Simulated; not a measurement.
Run this with the program, Python API and show what comes out.

Script `random_alloy_nb.py`:
```python
'''Random Nb-Tc cells of 8 mixed sites, after relaxing atoms and volume at fixed cell shape.'''

from collections import Counter
import csv
import warnings

import dft as az
import numpy as np


def bcc(A, a):
    return (
        az.Lattice.bcc(a)
        .space_group(229)
        .atom(A, (0, 0, 0))
        .primitive()
    )

A_FIRST, A_LAST = 3.33, 3.06


def ground_state(name, crystal):
    calc = (
        crystal.calculation()
        .functional('pbe')
        .basis(530)
        .kpoints(spacing=0.3)
        .occupations('fermi_dirac', width=0.05)
        .band_table()
    )
    calc = calc.relax(force_tolerance=0.03, fix_cell=['shape'])
    return calc.run()


def volume_per_atom(outcome):
    return abs(np.linalg.det(outcome.lattice.cell_ang)) / len(outcome.lattice.sites)


def counts(outcome):
    return Counter(site.symbol for site in outcome.lattice.sites)

warnings.simplefilter('ignore', az.DeckWarning)

phases = {'Nb': bcc('Nb', A_FIRST), 'Tc': bcc('Tc', A_LAST)}
for k in [6]:
    a = A_FIRST + (A_LAST - A_FIRST) * k / 8
    supercell = bcc('Nb', a).supercell(2).resolved()
    for seed in [17, 45]:
        drawn = supercell.site_disorder().occupy('Nb', Nb=8 - k, Tc=k).random(seed=seed)
        phases[f'Nb{8 - k}Tc{k} seed {seed}'] = drawn.crystal

done = {name: ground_state(name, crystal) for name, crystal in phases.items()}

# x is the share of the second element on the mixed sites; both end members stand on this same lattice
x = {name: counts(o)['Tc'] / (counts(o)['Nb'] + counts(o)['Tc']) for name, o in done.items()}
first, last = min(x, key=x.get), max(x, key=x.get)
energy = {name: o.report['energy_sigma0_ev'] / len(o.lattice.sites) for name, o in done.items()}
volume = {name: volume_per_atom(o) for name, o in done.items()}
rows = []
for name in sorted(done, key=x.get):
    line = lambda table: (1 - x[name]) * table[first] + x[name] * table[last]
    rows.append((name, x[name], 1000 * (energy[name] - line(energy)), volume[name], 100 * (volume[name] / line(volume) - 1)))
with open('random_alloy.csv', 'w', newline='') as handle:
    writer = csv.writer(handle)
    writer.writerow(['cell', 'x(Tc)', 'E_mix (meV/atom)', 'V (A^3/atom)', 'excess V (%)'])
    writer.writerows([round(v, 4) if isinstance(v, float) else v for v in row] for row in rows)
print(open('random_alloy.csv').read())
```

`python random_alloy_nb.py` gives:
```text
cell,x(Tc),E_mix (meV/atom),V (A^3/atom),excess V (%)
Nb,0.0,0.0,18.1042,0.0
Nb2Tc6 seed 17,0.75,-205.0583,15.3692,-0.7824
Nb2Tc6 seed 45,0.75,-167.2416,15.3487,-0.9147
Tc,1.0,0.0,14.6191,0.0
```

What to keep in mind:
- Total energies depend on the potentials; only differences at equal settings carry meaning.
- The run is spin-unpolarised.
- For the metals among these phases the mesh is modest: differences between phases can be off by up to 40 meV an atom.
- Atoms and volume are relaxed with the cell's shape held, which in cells of lower than cubic symmetry can hide stresses and shift volumes.
- Cells of eight mixed sites are far from the random limit, and both end members stand on the same lattice, which need not be their own. Differences under about 40 meV an atom lie within the error of mesh and functional.
- The cells are prototypes set up for this calculation and needn't exist.
- It ran for 100 s on 1 thread of Arm Neoverse V2, with other jobs on the host, peak memory 0.63 GiB.

(Lines on the test bed's own set-up are left out of the output.)
